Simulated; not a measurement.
# TiAu: the cost of one run

Computed with an electronic-structure code (DFT PBE, scalar-relativistic, plane waves, PAW, unless a step's input says otherwise).

3 further runs of the same task are left out: 3 set aside as unsound or not needed.

## 1. Starting point

The structure is orthorhombic, space group Pmma (No. 51). The conventional cell has a = 4.628 Å, b = 2.994 Å, c = 4.944 Å, α = 90.00°, β = 90.00°, γ = 90.00°. Around Ti (site symmetry mm2) lie 8 Au at 2.83 to 2.92 Å and 4 Ti at 2.96 to 2.99 Å. Around Au (site symmetry mm2) lie 8 Ti at 2.83 to 2.92 Å and 4 Au at 2.92 to 2.99 Å.

Coordinates:

```
Ti Au
1.0
     4.62769    0.00000    0.00000
     0.00000    2.99357    0.00000
     0.00000    0.00000    4.94372
Ti Au
2 2
Direct
  0.25000 0.00000 0.81330
  0.75000 0.00000 0.18670
  0.25000 0.50000 0.32013
  0.75000 0.50000 0.67987
```

This cell comes from an earlier session at PBE: 17.122 Å³/atom at -0.01 GPa, on a 10×14×8 mesh.

## 2. Ferromagnetic, larger cell

Contents of input.yaml:

```yaml
crystal:
  lattice:
    - [-4.6276878181, 0.0, 0.0]
    - [0.0, 0.0, -4.9437177141]
    - [0.0, -5.9871371399, 0.0]
  atoms:
    - { symbol: Ti, position: [-0.25, -0.8132961236, 0.0], spin: 1.0 }
    - { symbol: Ti, position: [-0.75, -0.1867038764, 0.0], spin: 1.0 }
    - { symbol: Au, position: [-0.25, -0.3201330414, -0.25] }
    - { symbol: Au, position: [-0.75, -0.6798669586, -0.25] }
    - { symbol: Ti, position: [-0.25, -0.8132961236, 0.5], spin: 1.0 }
    - { symbol: Ti, position: [-0.75, -0.1867038764, 0.5], spin: 1.0 }
    - { symbol: Au, position: [-0.25, -0.3201330414, 0.25] }
    - { symbol: Au, position: [-0.75, -0.6798669586, 0.25] }
basis:
  ecutwfc: 420
  ecutrho_ratio: 4
kpoints:
  mp_grid: { grid: [8, 6, 6] }
hamiltonian:
  xc: pbe
scf:
  occupations: { method: gaussian, width: 0.05 }
  lower_state_search: "off"
output:
  forces: true
  stress: true
  eigenvalues: true
  populations: true
magnetization:
  spin_polarized: true
```

Run with:

```bash
dft run input.yaml --threads 8 --pin off --max-ram 22528MiB --backend cpu --events-out ev --progress --plain --runs-dir out
```

**Question.** How long does this run take on 8 threads of Intel Xeon Platinum 8259CL at 2.50GHz (Skylake/Cascade Lake), shared host, and how much memory does it need?

About 34 s, with a peak of 1.6 GiB.
